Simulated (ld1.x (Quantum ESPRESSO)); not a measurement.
# Pseudopotential generation for Lu: RRKJ, PBE

Aim: build the potential from the settings below, then test how well it stands in for the atom: other configurations, scattering, ghost states and the plane-wave cutoff that it needs.

Program: ld1.x (Quantum ESPRESSO) 7.5. Reference atom: PBE, scalar-relativistic, spherical and spin-unpolarised. All values are calculated.

**1. Settings**

The settings as typed:

```
element                 : lutetium (Lu, Z = 71)
type                    : norm-conserving RRKJ (Kleinman–Bylander form)
frozen core             : [Xe]
valence charge          : 17
reference configuration : 4f14 5d1 6s2 6p0
partial waves           : 6s (bound): rc 3.30 bohr; 6p (bound, empty): rc 3.40 bohr; 5d (bound): rc 2.45 bohr; 4f (bound): rc 1.00 bohr
local potential         : all-electron potential smoothed inside 0.75 bohr (lloc = -1)
core correction         : not asked for
```

**2. Generating the potential**

Input file Lu.in:

```
 &input
   title='Lu', zed=71., rel=1, dft='PBE', iswitch=3,
   config='[Xe] 4f14 5d1 6s2 6p0',
   nld=4, rlderiv=3.70, eminld=-3.0, emaxld=5.0, deld=0.02
 /
 &inputp
   pseudotype=2, tm=.false., rho0=0.02, lloc=-1, rcloc=0.75,
   nlcc=.false.,
   file_pseudopw='Lu.UPF', file_wfcaegen='ae.wfc', file_wfcncgen='nc.wfc', file_beta='beta', file_chi='chi'
 /
4
6S  1  0   2.00   0.00  3.30  3.30  0.0
6P  2  1   0.00   0.00  3.40  3.40  0.0
5D  3  2   1.00   0.00  2.45  2.45  0.0
4F  4  3  14.00   0.00  1.00  1.00  0.0
 &test
   configts(1)='4f14 5d1 6s2 6p0'
 /
```

On the command line:

```bash
ld1.x < Lu.in > Lu.out
```

What the program wrote to Lu.out (without the banner and most projector matrices):

```text
     Program LD1 v.7.5
     --------------------------- All-electron run ----------------------------

     Lu
     scalar relativistic calculation

     atomic number is 71.00
     dft =PBE   lsd =0 sic =0 latt =0  beta=0.20 tr2=1.0E-14
     Exchange-correlation= PBE
                           (   1   4   3   4   0   0   0)
     mesh =1271 r(mesh) = 100.71756 a.u. xmin = -7.00 dx = 0.01250
     1 Ry =  13.60569312 eV, c = 137.03599908

     n l     nl                  e(Ry)          e(Ha)          e(eV)
     1 0     1S 1( 2.00)     -4648.5360     -2324.2680    -63246.5547
     2 0     2S 1( 2.00)      -791.2845      -395.6422    -10765.9736
     2 1     2P 1( 6.00)      -696.0548      -348.0274     -9470.3078
     3 0     3S 1( 2.00)      -179.3236       -89.6618     -2439.8215
     3 1     3P 1( 6.00)      -150.7516       -75.3758     -2051.0794
     4 0     4S 1( 2.00)       -35.6988       -17.8494      -485.7065
     4 1     4P 1( 6.00)       -26.3256       -13.1628      -358.1779
     3 2     3D 1(10.00)      -116.4756       -58.2378     -1584.7315
     5 0     5S 1( 2.00)        -4.4877        -2.2439       -61.0585
     5 1     5P 1( 6.00)        -2.3270        -1.1635       -31.6611
     4 2     4D 1(10.00)       -14.1055        -7.0527      -191.9148
     4 3     4F 1(14.00)        -0.7073        -0.3537        -9.6238
     5 2     5D 1( 1.00)        -0.1286        -0.0643        -1.7493
     6 0     6S 1( 2.00)        -0.3424        -0.1712        -4.6591
     6 1     6P 1( 0.00)        -0.0988        -0.0494        -1.3448

     final scf error:  8.3E-15 reached in  37 iterations

     Etot =  -29126.697660 Ry,  -14563.348830 Ha, -396288.910042 eV

     Ekin =   31830.985536 Ry,   15915.492768 Ha,  433082.621009 eV
     Encl =  -71781.075823 Ry,  -35890.537911 Ha, -976631.289685 eV
     Eh   =   11423.681959 Ry,    5711.840979 Ha,  155427.111063 eV
     Exc  =    -600.289331 Ry,    -300.144666 Ha,   -8167.352428 eV

     normalization and overlap integrals

     s(1S/1S) =  1.000000  <r> =   0.0193  <r2> =    0.0005  r(max) =   0.0121
     s(2S/2S) =  1.000000  <r> =   0.0818  <r2> =    0.0079  r(max) =   0.0689
     s(2P/2P) =  1.000000  <r> =   0.0729  <r2> =    0.0065  r(max) =   0.0564
     s(3S/3S) =  1.000000  <r> =   0.2126  <r2> =    0.0517  r(max) =   0.1969
     s(3P/3P) =  1.000000  <r> =   0.2123  <r2> =    0.0523  r(max) =   0.1920
     s(4S/4S) =  1.000000  <r> =   0.4779  <r2> =    0.2579  r(max) =   0.4437
     s(4P/4P) =  1.000000  <r> =   0.5078  <r2> =    0.2935  r(max) =   0.4664
     s(3D/3D) =  1.000000  <r> =   0.1925  <r2> =    0.0434  r(max) =   0.1572
     s(5S/5S) =  1.000000  <r> =   1.1711  <r2> =    1.5453  r(max) =   1.0380
     s(5P/5P) =  1.000000  <r> =   1.3946  <r2> =    2.2180  r(max) =   1.1910
     s(4D/4D) =  1.000000  <r> =   0.5475  <r2> =    0.3481  r(max) =   0.4782
     s(4F/4F) =  1.000000  <r> =   0.7246  <r2> =    0.7011  r(max) =   0.4664
     s(5D/5D) =  1.000000  <r> =   2.9304  <r2> =   11.0633  r(max) =   1.8447
     s(6S/6S) =  1.000000  <r> =   3.6444  <r2> =   15.1664  r(max) =   3.0797
     s(6P/6P) =  1.000000  <r> =   5.3952  <r2> =   33.9240  r(max) =   4.2623

     ------------------------ End of All-electron run ------------------------

     --------------------- Generating NC pseudopotential ---------------------

      Generating local potential from pseudized AE potential:
      Matching radius rcloc =   0.7500

      Local pseudo, rcloc= 0.750 Estimated cut-off energy=    44.08 Ry

      Wfc   6S  rcut= 3.278  Estimated cut-off energy=        4.23 Ry
      Using 4 Bessel functions for this wfc, rho(0) = 0.020
      This function has    0 nodes for 0 < r <    3.278

      Wfc   6P  rcut= 3.361  Estimated cut-off energy=       15.04 Ry
      This function has    0 nodes for 0 < r <    3.361

      Wfc   5D  rcut= 2.429  Estimated cut-off energy=       39.25 Ry
      This function has    0 nodes for 0 < r <    2.429

      Wfc   4F  rcut= 1.012  Estimated cut-off energy=      289.63 Ry
      This function has    0 nodes for 0 < r <    1.012

     ------------------- End of pseudopotential generation -------------------

     [... the all-electron block is printed once more ...]


     Computing logarithmic derivative in   3.69171
     Computing logarithmic derivative in   3.69171
     Computing the partial wave expansion
     R is outside the sphere for l=    0 j= 0.00
     R is outside the sphere for l=    1 j= 0.00
     R is outside the sphere for l=    2 j= 0.00
     R is outside the sphere for l=    3 j= 0.00

     ---------------------- Testing the pseudopotential ----------------------

     Lu
     scalar relativistic calculation

     atomic number is 71.00   valence charge is 17.00
     dft =PBE   lsd =0 sic =0 latt =0  beta=0.20 tr2=1.0E-14
     mesh =1271 r(mesh) = 100.71756 xmin = -7.00 dx = 0.01250

     n l     nl             e AE (Ry)        e PS (Ry)    De AE-PS (Ry)
     4 3     4F   1(14.00)       -0.70733       -0.70733       -0.00000
     3 2     5D   1( 1.00)       -0.12857       -0.12857       -0.00000
     1 0     6S   1( 2.00)       -0.34244       -0.34244        0.00000
     2 1     6P   1( 0.00)       -0.09884       -0.09884       -0.00000

     eps = 1.8E-15  iter =  9

     Etot =  -29126.697660 Ry,  -14563.348830 Ha, -396288.910042 eV
     Etotps =  -269.378269 Ry,    -134.689134 Ha,   -3665.078060 eV

     Ekin =     548.284530 Ry,     274.142265 Ha,    7459.791062 eV
     Encl =    -941.767329 Ry,    -470.883664 Ha,  -12813.397266 eV
     Ehrt =     268.606572 Ry,     134.303286 Ha,    3654.578583 eV
     Ecxc =     -33.571609 Ry,     -16.785804 Ha,    -456.765006 eV
     Epseu=    -110.930433 Ry,     -55.465217 Ha,   -1509.285433 eV

     ---------------------- End of pseudopotential test ----------------------
```

It took 4.2 s on 1 thread of Neoverse-V1, shared host. (Generation and the later configuration tests together.)

All-electron and pseudo partial waves u(r) = r·R(r), from the program's wave files:

```
r (bohr)    6p AE   6p PS
   0.170  -0.0674  0.0009
   0.340   0.0908  0.0036
   0.510   0.0635  0.0085
   0.680  -0.0587  0.0157
   0.850  -0.1499  0.0256
   1.020  -0.1847  0.0387
   1.190  -0.1737  0.0551
   1.360  -0.1330  0.0750
   1.530  -0.0760  0.0985
   1.700  -0.0121  0.1252
   1.870   0.0528  0.1548
   2.040   0.1152  0.1868
   2.210   0.1731  0.2203
   2.380   0.2257  0.2545
   2.550   0.2726  0.2886
   2.720   0.3138  0.3216
   2.890   0.3496  0.3525
   3.060   0.3799  0.3807
   3.230   0.4053  0.4053
   3.400   0.4258  0.4258
   3.570   0.4419  0.4419
   3.740   0.4538  0.4538
   3.910   0.4621  0.4621
   4.080   0.4669  0.4669
   4.250   0.4688  0.4688
   4.420   0.4681  0.4681
```

**3. Testing the new file in other configurations**

Input file Lu.test.in:

```
 &input
   title='Lu', zed=71., rel=1, dft='PBE', iswitch=2,
   config='[Xe] 4f14 5d1 6s2 6p0'
 /
 &test
   file_pseudo='Lu.UPF', nconf=8,
   configts(1)='4f14 5d1 6s2 6p0',
   configts(2)='4f14 5d1 6s1 6p0',
   configts(3)='4f14 5d1 6s0 6p0',
   configts(4)='4f14 5d0 6s0 6p0',
   configts(5)='4f14 5d1 6s1.5 6p0',
   configts(6)='4f14 5d1 6s0 6p1',
   configts(7)='4f14 5d2 6s0 6p0',
   configts(8)='4f14 5d1 6s0 6p2'
 /
```

On the command line:

```bash
ld1.x < Lu.test.in > Lu.test.out
```

Lu.test.out, the pseudopotential blocks, each with the warnings that came before it:

```text
     Warning: n=3, l=2 expected 0 nodes, found 1
     ---------------------- Testing the pseudopotential ----------------------

     Lu
     scalar relativistic calculation

     atomic number is 71.00   valence charge is 17.00
     dft =PBE   lsd =0 sic =0 latt =0  beta=0.20 tr2=1.0E-14
     mesh =1271 r(mesh) = 100.71756 xmin = -7.00 dx = 0.01250

     n l     nl             e AE (Ry)        e PS (Ry)    De AE-PS (Ry)
     4 3     4F   1(14.00)       -0.70733       -0.70733       -0.00000
     3 2     5D   1( 1.00)       -0.12857       -0.12857       -0.00000
     1 0     6S   1( 2.00)       -0.34244       -0.34244        0.00000
     2 1     6P   1( 0.00)       -0.09884       -0.09884       -0.00000

     eps = 3.5E-15  iter = 26

     Etot =  -29126.697660 Ry,  -14563.348830 Ha, -396288.910042 eV
     Etotps =  -269.378269 Ry,    -134.689135 Ha,   -3665.078064 eV

     Ekin =     548.284529 Ry,     274.142265 Ha,    7459.791047 eV
     Encl =    -941.767328 Ry,    -470.883664 Ha,  -12813.397261 eV
     Ehrt =     268.606572 Ry,     134.303286 Ha,    3654.578584 eV
     Ecxc =     -33.571609 Ry,     -16.785804 Ha,    -456.765006 eV
     Epseu=    -110.930433 Ry,     -55.465216 Ha,   -1509.285429 eV

     ---------------------- End of pseudopotential test ----------------------

     ---------------------- Testing the pseudopotential ----------------------

     Lu
     [...]
     n l     nl             e AE (Ry)        e PS (Ry)    De AE-PS (Ry)
     4 3     4F   1(14.00)       -1.20018       -1.20133        0.00115
     3 2     5D   1( 1.00)       -0.57837       -0.57790       -0.00047
     1 0     6S   1( 1.00)       -0.75043       -0.74699       -0.00344
     2 1     6P   1( 0.00)       -0.44222       -0.44046       -0.00176

     eps = 7.9E-15  iter = 38

     Etot =  -29126.156336 Ry,  -14563.078168 Ha, -396281.544964 eV
     Etotps =  -268.837795 Ry,    -134.418898 Ha,   -3657.724540 eV
     dEtot_ae =       0.541323 Ry
     dEtot_ps =       0.540474 Ry,   Delta E=       0.000849 Ry

     [...]
     ---------------------- End of pseudopotential test ----------------------

     ---------------------- Testing the pseudopotential ----------------------

     Lu
     [...]
     n l     nl             e AE (Ry)        e PS (Ry)    De AE-PS (Ry)
     4 3     4F   1(14.00)       -1.78679       -1.79410        0.00730  !
     3 2     5D   1( 1.00)       -1.10711       -1.09784       -0.00927  !
     1 0     6S   1( 0.00)       -1.21097       -1.18602       -0.02495  !
     2 1     6P   1( 0.00)       -0.83773       -0.81673       -0.02100  !

     eps = 8.7E-15  iter = 20

     Etot =  -29125.180370 Ry,  -14562.590185 Ha, -396268.266270 eV
     Etotps =  -267.873862 Ry,    -133.936931 Ha,   -3644.609561 eV
     dEtot_ae =       1.517289 Ry
     dEtot_ps =       1.504407 Ry,   Delta E=       0.012882 Ry

     [...]
     ---------------------- End of pseudopotential test ----------------------

     Warning: n=2, l=1 expected 0 nodes, found 2
     ---------------------- Testing the pseudopotential ----------------------

     Lu
     [...]
     n l     nl             e AE (Ry)        e PS (Ry)    De AE-PS (Ry)
     4 3     4F   1(14.00)       -2.66105       -2.70328        0.04224  !
     3 2     5D   1( 0.00)       -1.84397       -1.82363       -0.02034  !
     1 0     6S   1( 0.00)       -1.80314       -1.76575       -0.03739  !
     2 1     6P   1( 0.00)       -1.33444       -1.60406        0.26962  !

     eps = 4.7E-15  iter = 14

     Etot =  -29123.713530 Ry,  -14561.856765 Ha, -396248.308892 eV
     Etotps =  -266.420513 Ry,    -133.210256 Ha,   -3624.835739 eV
     dEtot_ae =       2.984130 Ry
     dEtot_ps =       2.957756 Ry,   Delta E=       0.026373 Ry

     [...]
     ---------------------- End of pseudopotential test ----------------------

     ---------------------- Testing the pseudopotential ----------------------

     Lu
     [...]
     n l     nl             e AE (Ry)        e PS (Ry)    De AE-PS (Ry)
     4 3     4F   1(14.00)       -0.94012       -0.94021        0.00009
     3 2     5D   1( 1.00)       -0.34207       -0.34221        0.00014
     1 0     6S   1( 1.50)       -0.53911       -0.53837       -0.00073
     2 1     6P   1( 0.00)       -0.26269       -0.26256       -0.00013

     eps = 9.0E-15  iter = 52

     Etot =  -29126.478068 Ry,  -14563.239034 Ha, -396285.922346 eV
     Etotps =  -269.158738 Ry,    -134.579369 Ha,   -3662.091195 eV
     dEtot_ae =       0.219592 Ry
     dEtot_ps =       0.219531 Ry,   Delta E=       0.000061 Ry

     [...]
     ---------------------- End of pseudopotential test ----------------------

     ---------------------- Testing the pseudopotential ----------------------

     Lu
     [...]
     n l     nl             e AE (Ry)        e PS (Ry)    De AE-PS (Ry)
     4 3     4F   1(14.00)       -1.30701       -1.33076        0.02376  !
     3 2     5D   1( 1.00)       -0.65993       -0.66153        0.00159
     1 0     6S   1( 0.00)       -0.81108       -0.80405       -0.00703  !
     2 1     6P   1( 1.00)       -0.49521       -0.49206       -0.00315

     eps = 6.0E-15  iter = 25

     Etot =  -29125.844210 Ry,  -14562.922105 Ha, -396277.298270 eV
     Etotps =  -268.528274 Ry,    -134.264137 Ha,   -3653.513297 eV
     dEtot_ae =       0.853449 Ry
     dEtot_ps =       0.849995 Ry,   Delta E=       0.003455 Ry

     [...]
     ---------------------- End of pseudopotential test ----------------------

     ---------------------- Testing the pseudopotential ----------------------

     Lu
     [...]
     n l     nl             e AE (Ry)        e PS (Ry)    De AE-PS (Ry)
     4 3     4F   1(14.00)       -1.07155       -1.05898       -0.01257  !
     3 2     5D   1( 2.00)       -0.50032       -0.49735       -0.00297
     1 0     6S   1( 0.00)       -0.69895       -0.68651       -0.01244  !
     2 1     6P   1( 0.00)       -0.40959       -0.40355       -0.00604  !

     eps = 2.9E-15  iter = 35

     Etot =  -29125.970615 Ry,  -14562.985308 Ha, -396279.018100 eV
     Etotps =  -268.658442 Ry,    -134.329221 Ha,   -3655.284311 eV
     dEtot_ae =       0.727044 Ry
     dEtot_ps =       0.719828 Ry,   Delta E=       0.007217 Ry

     [...]
     ---------------------- End of pseudopotential test ----------------------

     ---------------------- Testing the pseudopotential ----------------------

     Lu
     [...]
     n l     nl             e AE (Ry)        e PS (Ry)    De AE-PS (Ry)
     4 3     4F   1(14.00)       -0.91416       -0.94583        0.03167  !
     3 2     5D   1( 1.00)       -0.28283       -0.28708        0.00425
     1 0     6S   1( 0.00)       -0.45758       -0.45435       -0.00323
     2 1     6P   1( 2.00)       -0.18560       -0.18446       -0.00113

     eps = 6.5E-15  iter = 22

     Etot =  -29126.180936 Ry,  -14563.090468 Ha, -396281.879666 eV
     Etotps =  -268.863183 Ry,    -134.431591 Ha,   -3658.069958 eV
     dEtot_ae =       0.516723 Ry
     dEtot_ps =       0.515086 Ry,   Delta E=       0.001637 Ry

     [...]
     ---------------------- End of pseudopotential test ----------------------
```

Excitation and ionisation energies from 4f14 5d1 6s2 6p0, with the error of the potential. A star marks tests that logged a warning. The frozen-core shift comes from a second all-electron run, not shown, with the core orbitals held at their reference shape; it is that run's ΔE less the relaxed one.

| valence configuration | charge | ΔE all-electron (eV) | error AE − PS (meV) | frozen-core shift (meV) |
| --- | --- | --- | --- | --- |
| 4f14 5d1 6s1 6p0 | +1 | 7.365 | +12 | +5.0 |
| 4f14 5d1 6s0 6p0 | +2 | 20.644 | +175 | +31 |
| 4f14 5d0 6s0 6p0 * | +3 | 40.601 | +359 | +279 |
| 4f14 5d1 6s1.5 6p0 | +0.5 | 2.988 | +0.8 | +1.4 |
| 4f14 5d1 6s0 6p1 | +1 | 11.612 | +47 | +15 |
| 4f14 5d2 6s0 6p0 | +1 | 9.892 | +98 | +21 |
| 4f14 5d1 6s0 6p2 | 0 | 7.030 | +22 | +12 |

**4. Scattering by logarithmic derivatives**

Taken from the files of the generation run. The phase is arctan(r·u′/u) with u = r·R, unwrapped, with energies in Ry. A pole is an energy at which the radial function vanishes at the test radius. The pseudo phase is shifted by a multiple of π to meet the all-electron one at the reference energy. Levels narrower than the energy grid can be missing from the poles. The last column is the largest difference on the grid between −1 and +1 Ry.

| channel | radius (bohr) | reference (Ry) | poles AE | poles PS | window around the reference with phases within 0.05 rad (Ry) | largest difference near zero (rad) |
| --- | --- | --- | --- | --- | --- | --- |
| s | 3.69 | -0.34 | 0.47, 4.77 | 0.42, 2.21 | below 0.8 | 0.048 |
| p | 3.69 | -0.10 | -2.31, 1.36 | -2.71, 1.22, 4.59 | -2.3 to 1.6 | 0.020 |
| d | 3.69 | -0.13 | 0.14, 3.04 | 0.14, 2.73, 3.65 | below 1.2 | 0.004 |
| f | 3.69 | -0.71 | -0.71, 2.18 | -0.71, 2.19 | below 3.4 | 0.004 |

Phases (rad) along the scan:

```
E (Ry)    s AE    s PS    p AE    p PS
 -3.00   1.396   1.395   1.400   1.400
 -2.52   1.375   1.374   1.368  -1.749
 -2.04   1.343   1.342  -1.765  -1.777
 -1.56   1.289   1.287  -1.809  -1.814
 -1.08   1.168   1.165  -1.873  -1.877
 -0.60   0.607   0.603  -2.012  -2.015
 -0.12  -1.216  -1.219  -2.571  -2.571
  0.36  -1.536  -1.550  -4.191  -4.206
  0.84  -1.655  -1.703  -4.579  -4.599
  1.32  -1.760  -2.141  -4.705  -4.737
  1.80  -1.952  -4.528  -4.786  -4.850
  2.28  -2.833  -4.729  -4.870  -5.076
  2.76  -4.255  -4.831  -5.019  -6.735
  3.24  -4.520  -4.976  -5.629  -7.611
  3.72  -4.616  -5.504  -7.308  -7.754
  4.20  -4.669  -7.256  -7.641  -7.818
  4.68  -4.706  -7.623  -7.744  -7.861
```

**5. Plane-wave convergence, by spherical Bessel functions**

A separate test, outside the generator: the pseudo-atom's Hamiltonian at the reference potential is diagonalised in spherical Bessel functions j_l(qr) that vanish at 20 bohr, with q² up to the cutoff.

All-electron valence levels (Ry): 6s -0.3424, 6p -0.0988, 5d -0.1286, 4f -0.7073. The lowest levels of each channel (Ry) by cutoff; the last column sums, over occupied levels, occupation times the distance from the level at 400 Ry. A positive value at high cutoff is not a bound level.

```
cutoff (Ry)      s #1     s #2     s #3      p #1     p #2     p #3     d #1     f #1  Σ f·Δε (mRy)
          8   -5.0596  -0.3141  -0.0031   -1.9257  -0.0988   0.0428  -0.0541   0.0969       11390.6
         18  -15.5384  -0.3424  -0.0055   -9.4986  -0.0988   0.0428  -0.1267   0.0969       11261.1
         35  -25.2506  -1.4501  -0.3424  -19.3850  -0.0988   0.0427  -0.1286   0.0969       11259.2
         55  -33.3751  -3.7398  -0.3424  -25.8464  -0.0988   0.0418  -0.1286   0.0969       11259.1
         90  -39.6526  -6.1321  -0.3424  -31.3624  -1.2480  -0.0988  -0.1286   0.0969       11259.1
        140  -42.2569  -7.6698  -0.3424  -33.6341  -2.2861  -0.0988  -0.1286  -0.0316        9459.5
        230  -42.8313  -8.2050  -0.3424  -34.1449  -2.6840  -0.0988  -0.1286  -0.7047          37.0
        300  -42.8565  -8.2391  -0.3424  -34.1640  -2.7060  -0.0988  -0.1286  -0.7069           5.3
        400  -42.8588  -8.2427  -0.3424  -34.1662  -2.7087  -0.0988  -0.1286  -0.7073           0.0
```

The sum stays within 10 mRy from 300 Ry and within 1 mRy only somewhere over 300 Ry. The sum leaves out empty levels, which can need more. Ghost test: ghost states, bound below the all-electron valence or empty levels of the same l: s at -583.1 eV, p at -464.9 eV, s at -112.1 eV, p at -36.9 eV.

**6. Results**

```
                                                quantity                                                              value
               cutoffs for 10 and 1 mRy, occupied levels                                             300 Ry and over 300 Ry
                                            bound ghosts  s at -583.12 eV, p at -464.85 eV, s at -112.15 eV, p at -36.85 eV
                            largest test error (AE − PS)     +359 meV, for 4f14 5d0 6s0 6p0 (one of 2 tests with a warning)
largest phase difference near zero energy, channels read                                                          0.048 rad
```

What this shows: It has a bound ghost (s, p), a state that the atom doesn't have, and that rules the file out. By total energies transferability is poor: the largest error is 359 meV on 40.6 eV, for 4f14 5d0 6s0 6p0. It counts as very hard, with 300 Ry needed at the looser tolerance. The tighter tolerance needs over 300 Ry, and converged work needs a cutoff nearer that. The slowest occupied level is 4f: taken alone it needs 300 Ry to come within 1 mRy, against 21 Ry for 5d. Near zero energy the largest phase difference among the channels read is 0.05 rad, in the s channel. All of this concerns the isolated atom, not yet a solid.
